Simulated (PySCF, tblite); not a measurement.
# CH₂FP: metal-cation adducts, part 3 of 4

tblite 0.8.0 and PySCF 2.14.0. Atoms count from 0. The steps go on from the part before.

## (20) Harmonic vibrations (CH₂FLiP+): PBE0-D3(BJ)/def2-SVP

The job: settings as JSON, then the geometry in Å.

```
{"job": {"xc": "PBE0", "basis": "def2-SVP", "d3": "d3bj", "grid": 2, "kind": "hessian"}, "charge": 1, "multiplicity": 1}
F     -0.377982    -1.414019    -0.228428
C     -0.002354    -0.136853     0.228650
P      0.704094    -0.010693     1.728563
H     -0.267914     0.589265    -0.544665
H      0.822835     1.403559     1.587842
Li    -0.617381    -3.149586    -0.282421
```

The program printed:

```text
coarse grid: 6112 points
cycle   1  E = -487.1925634870  dE =  3.950e-01  |g| = 3.944e-01  |ddm| = 2.331e+00
cycle   2  E = -487.1540792786  dE =  3.848e-02  |g| = 5.841e-01  |ddm| = 6.281e-01
cycle   3  E = -487.2203732321  dE = -6.629e-02  |g| = 7.474e-02  |ddm| = 4.482e-01
cycle   4  E = -487.2214315579  dE = -1.058e-03  |g| = 5.036e-02  |ddm| = 1.257e-01
cycle   5  E = -487.2221509898  dE = -7.194e-04  |g| = 4.264e-03  |ddm| = 4.935e-02
cycle   6  E = -487.2221556890  dE = -4.699e-06  |g| = 5.327e-04  |ddm| = 5.259e-03
final grid: 56336 points
cycle   7  E = -487.2685672116  dE = -1.000e-04  |g| = 7.547e-03  |ddm| = 2.217e-02
cycle   8  E = -487.2685245680  dE =  4.264e-05  |g| = 1.393e-02  |ddm| = 1.981e-02
cycle   9  E = -487.2685817152  dE = -5.715e-05  |g| = 1.157e-03  |ddm| = 1.498e-02
cycle  10  E = -487.2685820375  dE = -3.223e-07  |g| = 5.974e-04  |ddm| = 1.580e-03
cycle  11  E = -487.2685821028  dE = -6.530e-08  |g| = 6.125e-05  |ddm| = 3.684e-04
cycle  12  E = -487.2685821038  dE = -9.311e-10  |g| = 8.280e-06  |ddm| = 9.295e-05
cycle  13  E = -487.2685821038  dE = -2.353e-11  |g| = 1.477e-06  |ddm| = 1.456e-05
converged SCF energy = -487.2685821038

mode    cm-1
  1      50.4
  2      72.6
  3     365.6
  4     525.8
  5     618.0
  6     801.9
  7     807.1
  8     938.6
  9    1113.8
 10    1333.6
 11    2439.3
 12    3254.6
ZPE 73.698  H(298)-E 90.327  G(298)-E -0.679 kJ/mol  S 305.24 J/(mol K)
```

Run time: 62 s. Hardware: 1 thread of Intel Xeon at 2.70GHz, shared host; peak memory 1.1 GiB.

Zero-point energy 73.70 kJ/mol (xTB gave 69.81).

## (21) Single point (CH2FLiP+): PBE0-D3(BJ)/def2-TZVP

Geometry: PBE0-D3(BJ)/def2-SVP.

The job: settings as JSON, then the geometry in Å.

```
{"job": {"kind": "sp", "xc": "PBE0", "basis": "def2-TZVP", "d3": "d3bj", "grid": 2}, "charge": 1, "multiplicity": 1}
F     -0.377982    -1.414019    -0.228428
C     -0.002354    -0.136853     0.228650
P      0.704094    -0.010693     1.728563
H     -0.267914     0.589265    -0.544665
H      0.822835     1.403559     1.587842
Li    -0.617381    -3.149586    -0.282421
```

The program printed:

```text
coarse grid: 6112 points
cycle   1  E = -487.5277055945  dE =  4.172e-01  |g| = 4.265e-01  |ddm| = 1.784e+00
cycle   2  E = -487.4929620888  dE =  3.474e-02  |g| = 6.188e-01  |ddm| = 4.548e-01
cycle   3  E = -487.5555637079  dE = -6.260e-02  |g| = 7.750e-02  |ddm| = 3.002e-01
cycle   4  E = -487.5564184651  dE = -8.548e-04  |g| = 5.069e-02  |ddm| = 8.025e-02
cycle   5  E = -487.5571272578  dE = -7.088e-04  |g| = 6.932e-03  |ddm| = 3.710e-02
cycle   6  E = -487.5571371927  dE = -9.935e-06  |g| = 1.080e-03  |ddm| = 5.402e-03
final grid: 56336 points
cycle   7  E = -487.5525634710  dE = -3.573e-04  |g| = 1.041e-02  |ddm| = 4.502e-02
cycle   8  E = -487.5525107562  dE =  5.271e-05  |g| = 1.713e-02  |ddm| = 1.615e-02
cycle   9  E = -487.5525822964  dE = -7.154e-05  |g| = 2.350e-03  |ddm| = 1.251e-02
cycle  10  E = -487.5525836784  dE = -1.382e-06  |g| = 1.180e-03  |ddm| = 2.168e-03
cycle  11  E = -487.5525839446  dE = -2.662e-07  |g| = 1.164e-04  |ddm| = 5.618e-04
cycle  12  E = -487.5525839470  dE = -2.432e-09  |g| = 1.618e-05  |ddm| = 7.982e-05
converged SCF energy = -487.5525839470
```

Wall time 5.2 s (1 thread of Intel Xeon at 2.70GHz, shared host).

## (22) Geometry optimisation with GFN2-xTB

This step treats CH2FPZn (+2), `FC=P.[Zn+2]`.

The job: settings as JSON, then the geometry in Å.

```
{"job": {"kind": "relax", "xc": "GFN2-xTB", "basis": "xTB"}, "charge": 2, "multiplicity": 1}
F     -0.807800    -0.904500    -1.247000
C     -0.239700    -0.074500    -0.408800
P      0.466900    -0.649600     1.049100
H     -0.249500     0.970900    -0.761500
H      0.866500     0.670000     1.428800
Zn     1.500600    -0.382000    -1.431100
```

The program printed:

```text
step      E/eV     max force
  0    -263.99360    3.745
  1    -264.29740    1.623
  2    -264.47275    1.332
  3    -264.62424    0.933
  4    -264.68249    1.097
  5    -264.75321    0.991
  6    -264.80463    0.525
  7    -264.81793    0.282
  8    -264.82113    0.236
  9    -264.82826    0.223
 10    -264.83166    0.161
 11    -264.83426    0.134
 12    -264.83597    0.119
 13    -264.83803    0.117
 14    -264.84118    0.173
 15    -264.84101    0.177
 16    -264.84417    0.095
 17    -264.84564    0.097
 18    -264.84775    0.159
 19    -264.84961    0.197
 20    -264.85585    0.428
 21    -264.86344    0.510
 22    -264.87824    0.506
 23    -264.88762    0.301
 24    -264.89662    0.218
 25    -264.90313    0.276
 26    -264.91074    0.264
 27    -264.91961    0.287
 28    -264.93203    0.405
 29    -264.94902    0.574
 30    -264.96950    0.576
 31    -264.99013    0.484
 32    -265.02360    0.816
 33    -265.08291    1.042
 34    -265.15993    1.104
 35    -265.23051    0.768
 36    -265.26033    0.734
 37    -265.30612    1.024
 38    -265.32196    1.057
 39    -265.34519    0.467
 40    -265.36971    0.446
 41    -265.40924    0.755
 42    -265.45720    0.511
 43    -265.47449    0.841
 44    -265.48485    0.844
 45    -265.49496    0.489
 46    -265.50968    0.319
 47    -265.52776    0.221
 48    -265.53545    0.282
 49    -265.54401    0.292
 50    -265.54956    0.495
 51    -265.55370    0.383
 52    -265.56576    0.250
 53    -265.57089    0.200
 54    -265.57408    0.194
 55    -265.57641    0.192
 56    -265.58008    0.212
 57    -265.58552    0.278
 58    -265.59169    0.284
 59    -265.59600    0.188
 60    -265.59707    0.039
 61    -265.59741    0.035
 62    -265.59748    0.009
```

Along the way: (not every step is listed)

| step | energy from step 0 (eV) | largest force (eV/Å) |
| --- | --- | --- |
| 0 | 0.0000 | 3.7453 |
| 1 | -0.3038 | 1.6235 |
| 2 | -0.4792 | 1.3315 |
| 3 | -0.6306 | 0.9335 |
| 4 | -0.6889 | 1.0968 |
| 5 | -0.7596 | 0.9907 |
| 6 | -0.8110 | 0.5254 |
| 7 | -0.8243 | 0.2820 |
| 8 | -0.8275 | 0.2361 |
| 12 | -0.8424 | 0.1188 |
| 16 | -0.8506 | 0.0952 |
| 20 | -0.8622 | 0.4283 |
| 24 | -0.9030 | 0.2177 |
| 28 | -0.9384 | 0.4050 |
| 32 | -1.0300 | 0.8163 |
| 36 | -1.2667 | 0.7337 |
| 40 | -1.3761 | 0.4464 |
| 44 | -1.4912 | 0.8437 |
| 48 | -1.5419 | 0.2822 |
| 52 | -1.5722 | 0.2503 |
| 56 | -1.5865 | 0.2120 |
| 57 | -1.5919 | 0.2777 |
| 58 | -1.5981 | 0.2836 |
| 59 | -1.6024 | 0.1883 |
| 60 | -1.6035 | 0.0386 |
| 61 | -1.6038 | 0.0354 |
| 62 | -1.6039 | 0.0094 |

Close pairs (by a distance rule), those that changed most:

| bond | before (Å) | after (Å) | change (Å) |
| --- | --- | --- | --- |
| C1–Zn5 | 2.042 | 3.131 | +1.090 |
| P2–Zn5 | 2.700 | 2.510 | -0.190 |
| F0–C1 | 1.309 | 1.288 | -0.021 |
| C1–P2 | 1.719 | 1.732 | +0.013 |
| C1–H3 | 1.103 | 1.109 | +0.006 |
| P2–H4 | 1.430 | 1.430 | -0.000 |

The next job starts from the end point, and lists it.

## (23) Harmonic vibrations with GFN2-xTB

The job: settings as JSON, then the geometry in Å.

```
{"job": {"kind": "ir", "xc": "GFN2-xTB", "basis": "xTB"}, "charge": 2, "multiplicity": 1}
F     -0.492801    -0.387632    -1.614787
C     -0.550627     0.085317    -0.417659
P      0.742265    -0.294951     0.671008
H     -1.547248     0.504193    -0.170587
H      1.170191     0.905927     1.318806
Zn     2.215207    -1.182576    -1.157377
```

The program printed:

```text
mode    cm-1     km/mol
  1      84.6      3.17
  2     168.0     19.42
  3     221.0     13.70
  4     365.3     81.61
  5     441.1    128.60
  6     577.1     22.00
  7     806.2     40.40
  8     819.7      6.82
  9    1135.5     35.21
 10    1280.7    188.09
 11    2022.2    174.21
 12    2784.2    353.07
ZPE 64.034  H(298)-E 81.508  G(298)-E -15.868 kJ/mol  S 326.60 J/(mol K)
```

The strongest bands and the atoms that carry them (share of the mass-weighted mode):

| cm⁻¹ | km/mol | atoms |
| --- | --- | --- |
| 365 | 81.6 | H4 46 %, P2 26 %, F0 16 % |
| 441 | 128.6 | H4 48 %, F0 25 %, C1 14 %, P2 10 % |
| 577 | 22.0 | H4 84 % |
| 806 | 40.4 | H3 60 %, C1 33 % |
| 1136 | 35.2 | H3 79 %, C1 11 %, F0 10 % |
| 1281 | 188.1 | C1 66 %, F0 31 % |
| 2022 | 174.2 | H4 97 % |
| 2784 | 353.1 | H3 92 % |

## (24) Geometry optimisation at PBE0-D3(BJ)/def2-SVP

This step treats CH2FPZn (+2), `FC=P.[Zn+2]`.

Settings changed since step 23:

```diff
@@ -1,2 +1,2 @@
-{"job": {"kind": "ir", "xc": "GFN2-xTB", "basis": "xTB"}, "charge": 2, "multiplicity": 1}
+{"job": {"xc": "PBE0", "basis": "def2-SVP", "d3": "d3bj", "grid": 1, "kind": "geom"}, "charge": 2, "multiplicity": 1}
 F     -0.492801    -0.387632    -1.614787
```

The program printed:

```text
step   0  E = -2258.08455496  max force = 0.015764
step   1  E = -2258.08965643  max force = 0.008896
step   2  E = -2258.09386626  max force = 0.006722
step   3  E = -2258.09511413  max force = 0.006530
step   4  E = -2258.09511699  max force = 0.009386
step   5  E = -2258.09574200  max force = 0.001299
step   6  E = -2258.09578688  max force = 0.000683
step   7  E = -2258.09579796  max force = 0.000280
optimisation converged
```

Wall time 48 s (1 thread of Intel Xeon at 2.70GHz, shared host).

Step by step:

| step | energy from step 0 (eV) | largest force component (eV/Å) |
| --- | --- | --- |
| 0 | 0.0000 | 0.8106 |
| 1 | -0.1388 | 0.4575 |
| 2 | -0.2534 | 0.3457 |
| 3 | -0.2873 | 0.3358 |
| 4 | -0.2874 | 0.4826 |
| 5 | -0.3044 | 0.0668 |
| 6 | -0.3056 | 0.0351 |
| 7 | -0.3059 | 0.0144 |

Distances of close pairs at the start and the end, largest changes first:

| bond | before (Å) | after (Å) | change (Å) |
| --- | --- | --- | --- |
| P2–Zn5 | 2.510 | 2.366 | -0.144 |
| F0–C1 | 1.288 | 1.257 | -0.031 |
| C1–P2 | 1.732 | 1.757 | +0.025 |
| P2–H4 | 1.430 | 1.425 | -0.005 |
| C1–H3 | 1.109 | 1.111 | +0.002 |

The next job starts from the end point, and lists it.

| at the end point | value |
| --- | --- |
| point group (found at 0.08 Å tolerance) | C1 |
| rotational constants (GHz, main isotopes) | 7.016, 1.891, 1.517 |

## (25) Harmonic vibrations (CH₂FPZn (+2)): PBE0-D3(BJ)/def2-SVP

The job: settings as JSON, then the geometry in Å.

```
{"job": {"xc": "PBE0", "basis": "def2-SVP", "d3": "d3bj", "grid": 2, "kind": "hessian"}, "charge": 2, "multiplicity": 1}
F     -0.869584    -0.520379    -1.575885
C     -0.592084     0.051393    -0.490938
P      0.752714    -0.444810     0.525538
H     -1.364903     0.753358    -0.111157
H      1.050003     0.785753     1.179902
Zn     2.560819    -0.995008    -0.898078
```

The program printed:

```text
coarse grid: 29280 points
cycle   1  E = -2258.0166914372  dE =  8.218e-01  |g| = 5.897e-01  |ddm| = 2.764e+00
cycle   2  E = -2257.9549449108  dE =  6.175e-02  |g| = 8.850e-01  |ddm| = 1.256e+00
cycle   3  E = -2258.0927579350  dE = -1.378e-01  |g| = 1.209e-01  |ddm| = 5.994e-01
cycle   4  E = -2258.0954152783  dE = -2.657e-03  |g| = 4.881e-02  |ddm| = 1.417e-01
cycle   5  E = -2258.0957696056  dE = -3.543e-04  |g| = 1.196e-02  |ddm| = 3.991e-02
cycle   6  E = -2258.0957947824  dE = -2.518e-05  |g| = 3.100e-03  |ddm| = 1.520e-02
cycle   7  E = -2258.0957973877  dE = -2.605e-06  |g| = 1.378e-03  |ddm| = 5.480e-03
final grid: 58520 points
cycle   8  E = -2258.0957830174  dE =  1.224e-06  |g| = 2.429e-03  |ddm| = 4.590e-03
cycle   9  E = -2258.0957783609  dE =  4.656e-06  |g| = 4.558e-03  |ddm| = 8.252e-03
cycle  10  E = -2258.0957848505  dE = -6.490e-06  |g| = 1.293e-04  |ddm| = 5.390e-03
cycle  11  E = -2258.0957848536  dE = -3.173e-09  |g| = 2.754e-05  |ddm| = 1.248e-04
cycle  12  E = -2258.0957848538  dE = -1.410e-10  |g| = 4.759e-06  |ddm| = 3.086e-05
cycle  13  E = -2258.0957848538  dE =  3.638e-12  |g| = 3.761e-06  |ddm| = 8.000e-06
converged SCF energy = -2258.0957848538

mode    cm-1
  1      91.2
  2     206.0
  3     288.8
  4     371.8
  5     567.0
  6     739.2
  7     855.8
  8     938.4
  9    1327.6
 10    1502.9
 11    2430.8
 12    3101.7
ZPE 74.295  H(298)-E 90.715  G(298)-E -4.858 kJ/mol  S 320.55 J/(mol K)
```

It took 2.1 min on 1 thread of Intel Xeon at 2.70GHz, shared host; peak memory 1.3 GiB.

Zero-point energy 74.30 kJ/mol (xTB gave 64.03).

## (26) Single point (CH2FPZn (+2)): PBE0-D3(BJ)/def2-TZVP

Geometry: PBE0-D3(BJ)/def2-SVP.

The job: settings as JSON, then the geometry in Å.

```
{"job": {"kind": "sp", "xc": "PBE0", "basis": "def2-TZVP", "d3": "d3bj", "grid": 2}, "charge": 2, "multiplicity": 1}
F     -0.869584    -0.520379    -1.575885
C     -0.592084     0.051393    -0.490938
P      0.752714    -0.444810     0.525538
H     -1.364903     0.753358    -0.111157
H      1.050003     0.785753     1.179902
Zn     2.560819    -0.995008    -0.898078
```

The program printed:

```text
coarse grid: 29280 points
cycle   1  E = -2258.5023496959  dE =  9.054e-01  |g| = 9.878e-01  |ddm| = 2.194e+00
cycle   2  E = -2258.3568819652  dE =  1.455e-01  |g| = 1.802e+00  |ddm| = 1.196e+00
cycle   3  E = -2258.6296933127  dE = -2.728e-01  |g| = 1.293e-01  |ddm| = 5.195e-01
cycle   4  E = -2258.6314400919  dE = -1.747e-03  |g| = 6.976e-02  |ddm| = 1.023e-01
cycle   5  E = -2258.6321484596  dE = -7.084e-04  |g| = 2.095e-02  |ddm| = 3.550e-02
cycle   6  E = -2258.6322085024  dE = -6.004e-05  |g| = 5.734e-03  |ddm| = 1.258e-02
cycle   7  E = -2258.6322136608  dE = -5.158e-06  |g| = 1.011e-03  |ddm| = 6.034e-03
final grid: 58520 points
cycle   8  E = -2258.6321930024  dE =  2.049e-07  |g| = 1.405e-03  |ddm| = 3.175e-03
cycle   9  E = -2258.6321922071  dE =  7.954e-07  |g| = 2.401e-03  |ddm| = 4.018e-03
cycle  10  E = -2258.6321936126  dE = -1.406e-06  |g| = 4.208e-04  |ddm| = 2.114e-03
cycle  11  E = -2258.6321936383  dE = -2.566e-08  |g| = 2.804e-05  |ddm| = 3.003e-04
cycle  12  E = -2258.6321936384  dE = -8.504e-11  |g| = 1.239e-05  |ddm| = 1.701e-05
converged SCF energy = -2258.6321936384
```

Wall time 9.7 s (1 thread of Intel Xeon at 2.70GHz, shared host).

## (27) Relaxing the molecule with GFN2-xTB

This step treats CH2FPZn (+2), `FC=P.[Zn+2]`.

The job: settings as JSON, then the geometry in Å.

```
{"job": {"kind": "relax", "xc": "GFN2-xTB", "basis": "xTB"}, "charge": 2, "multiplicity": 1}
F     -0.807800    -0.904500    -1.247000
C     -0.239700    -0.074500    -0.408800
P      0.466900    -0.649600     1.049100
H     -0.249500     0.970900    -0.761500
H      0.866500     0.670000     1.428800
Zn    -1.474900    -2.289200    -2.342900
```

The program printed:

```text
step      E/eV     max force
  0    -263.63301    2.249
  1    -263.75608    2.034
  2    -264.24992    1.958
  3    -264.47624    2.194
  4    -264.63889    1.621
  5    -264.78758    1.211
  6    -264.84365    0.991
  7    -264.94826    0.670
  8    -264.96389    0.491
  9    -264.97846    0.236
 10    -264.98211    0.258
 11    -264.99543    0.282
 12    -264.99990    0.281
 13    -265.00548    0.332
 14    -265.00898    0.294
 15    -265.01375    0.207
 16    -265.01720    0.176
 17    -265.01928    0.113
 18    -265.02035    0.116
 19    -265.02164    0.135
 20    -265.02352    0.141
 21    -265.02546    0.120
 22    -265.02651    0.064
 23    -265.02679    0.036
 24    -265.02689    0.030
 25    -265.02707    0.054
 26    -265.02737    0.076
 27    -265.02787    0.087
 28    -265.02854    0.084
 29    -265.02936    0.104
 30    -265.03022    0.111
 31    -265.03085    0.075
 32    -265.03111    0.041
 33    -265.03121    0.034
 34    -265.03128    0.028
 35    -265.03139    0.036
 36    -265.03160    0.052
 37    -265.03193    0.055
 38    -265.03221    0.035
 39    -265.03231    0.010
```

Along the way: (not every step is listed)

| step | energy from step 0 (eV) | largest force (eV/Å) |
| --- | --- | --- |
| 0 | 0.0000 | 2.2490 |
| 1 | -0.1231 | 2.0343 |
| 2 | -0.6169 | 1.9576 |
| 3 | -0.8432 | 2.1937 |
| 4 | -1.0059 | 1.6214 |
| 5 | -1.1546 | 1.2106 |
| 6 | -1.2106 | 0.9906 |
| 7 | -1.3152 | 0.6704 |
| 8 | -1.3309 | 0.4915 |
| 10 | -1.3491 | 0.2580 |
| 12 | -1.3669 | 0.2812 |
| 14 | -1.3760 | 0.2938 |
| 16 | -1.3842 | 0.1759 |
| 18 | -1.3873 | 0.1158 |
| 20 | -1.3905 | 0.1415 |
| 22 | -1.3935 | 0.0641 |
| 24 | -1.3939 | 0.0305 |
| 26 | -1.3944 | 0.0759 |
| 28 | -1.3955 | 0.0837 |
| 30 | -1.3972 | 0.1109 |
| 32 | -1.3981 | 0.0408 |
| 34 | -1.3983 | 0.0277 |
| 35 | -1.3984 | 0.0362 |
| 36 | -1.3986 | 0.0516 |
| 37 | -1.3989 | 0.0548 |
| 38 | -1.3992 | 0.0348 |
| 39 | -1.3993 | 0.0100 |

Distances of close pairs at the start and the end, largest changes first:

| bond | before (Å) | after (Å) | change (Å) |
| --- | --- | --- | --- |
| F0–Zn5 | 1.888 | 2.850 | +0.963 |
| C1–P2 | 1.719 | 1.736 | +0.017 |
| F0–C1 | 1.309 | 1.304 | -0.005 |
| C1–H3 | 1.103 | 1.105 | +0.002 |
| P2–H4 | 1.430 | 1.429 | -0.001 |

The end geometry stands in the next job.

## (28) Infrared spectrum with GFN2-xTB

The job: settings as JSON, then the geometry in Å.

```
{"job": {"kind": "ir", "xc": "GFN2-xTB", "basis": "xTB"}, "charge": 2, "multiplicity": 1}
F     -0.959112    -0.830319    -0.951032
C     -0.166949     0.012479    -0.348608
P      0.855197    -0.389379     0.995921
H     -0.035366     0.935094    -0.942109
H      0.664383     0.732473     1.860288
Zn    -1.796689    -2.737294    -2.896873
```

The program printed:

```text
mode    cm-1     km/mol
  1      39.2      6.10
  2      87.2      9.47
  3     132.7     46.79
  4     314.6      2.09
  5     426.8     55.24
  6     541.5    255.57
  7     733.1      5.83
  8     772.3     10.90
  9    1146.7     26.43
 10    1224.4     40.99
 11    2072.5    124.32
 12    2810.5    196.02
ZPE 61.617  H(298)-E 80.448  G(298)-E -21.179 kJ/mol  S 340.86 J/(mol K)
```

The strongest bands and the atoms that carry them (share of the mass-weighted mode):

| cm⁻¹ | km/mol | atoms |
| --- | --- | --- |
| 133 | 46.8 | F0 58 %, H4 15 %, H3 12 % |
| 427 | 55.2 | H4 76 %, C1 14 % |
| 542 | 255.6 | H4 75 %, H3 11 % |
| 772 | 10.9 | H3 47 %, C1 37 % |
| 1147 | 26.4 | H3 76 %, F0 14 % |
| 1224 | 41.0 | C1 68 %, F0 22 % |
| 2072 | 124.3 | H4 97 % |
| 2810 | 196.0 | H3 93 % |

## (29) Optimising the geometry at PBE0-D3(BJ)/def2-SVP

This step treats CH₂FPZn (+2), `FC=P.[Zn+2]`.

Settings changed since step 28:

```diff
@@ -1,2 +1,2 @@
-{"job": {"kind": "ir", "xc": "GFN2-xTB", "basis": "xTB"}, "charge": 2, "multiplicity": 1}
+{"job": {"xc": "PBE0", "basis": "def2-SVP", "d3": "d3bj", "grid": 1, "kind": "geom"}, "charge": 2, "multiplicity": 1}
 F     -0.959112    -0.830319    -0.951032
```

The program printed:

```text
step   0  E = -2258.01906105  max force = 0.022264
step   1  E = -2258.02425038  max force = 0.009203
step   2  E = -2258.02580648  max force = 0.006447
step   3  E = -2258.02737440  max force = 0.003885
step   4  E = -2258.02753692  max force = 0.001178
step   5  E = -2258.02760497  max force = 0.001601
step   6  E = -2258.02763520  max force = 0.001523
step   7  E = -2258.02772089  max force = 0.001981
step   8  E = -2258.02789292  max force = 0.005532
step   9  E = -2258.02802320  max force = 0.015059
step  10  E = -2258.02879061  max force = 0.009681
step  11  E = -2258.03027175  max force = 0.008988
step  12  E = -2257.93144293  max force = 0.268938
step  13  E = -2258.02693723  max force = 0.021777
step  14  E = -2258.03131399  max force = 0.007926
step  15  E = -2258.03117933  max force = 0.006022
step  16  E = -2258.03164371  max force = 0.003215
step  17  E = -2258.03172428  max force = 0.003120
step  18  E = -2258.03176896  max force = 0.001447
step  19  E = -2258.03177289  max force = 0.000152
optimisation converged
```

Wall time 2.1 min (1 thread of Intel Xeon at 2.70GHz, shared host).

Relaxation path: (the energy doesn't fall at every step)

| step | energy from step 0 (eV) | largest force component (eV/Å) |
| --- | --- | --- |
| 0 | 0.0000 | 1.1449 |
| 1 | -0.1412 | 0.4732 |
| 2 | -0.1836 | 0.3315 |
| 3 | -0.2262 | 0.1998 |
| 4 | -0.2306 | 0.0606 |
| 5 | -0.2325 | 0.0823 |
| 6 | -0.2333 | 0.0783 |
| 7 | -0.2356 | 0.1019 |
| 8 | -0.2403 | 0.2845 |
| 9 | -0.2439 | 0.7744 |
| 10 | -0.2648 | 0.4978 |
| 11 | -0.3051 | 0.4622 |
| 12 | 2.3842 | 13.8294 |
| 13 | -0.2143 | 1.1198 |
| 14 | -0.3334 | 0.4076 |
| 15 | -0.3298 | 0.3097 |
| 16 | -0.3424 | 0.1653 |
| 17 | -0.3446 | 0.1604 |
| 18 | -0.3458 | 0.0744 |
| 19 | -0.3459 | 0.0078 |

Close pairs (by a distance rule), those that changed most:

| bond | before (Å) | after (Å) | change (Å) |
| --- | --- | --- | --- |
| F0–Zn5 | 2.850 | 2.065 | -0.786 |
| F0–C1 | 1.304 | 1.413 | +0.109 |
| C1–P2 | 1.736 | 1.699 | -0.037 |
| P2–H4 | 1.429 | 1.437 | +0.008 |
| C1–H3 | 1.105 | 1.100 | -0.005 |

The end geometry stands in the next job.

| at the end point | value |
| --- | --- |
| point group (found at 0.08 Å tolerance) | C1 |
| rotational constants (GHz, main isotopes) | 20.909, 1.089, 1.048 |

(Part 3 of 4 ends here.)
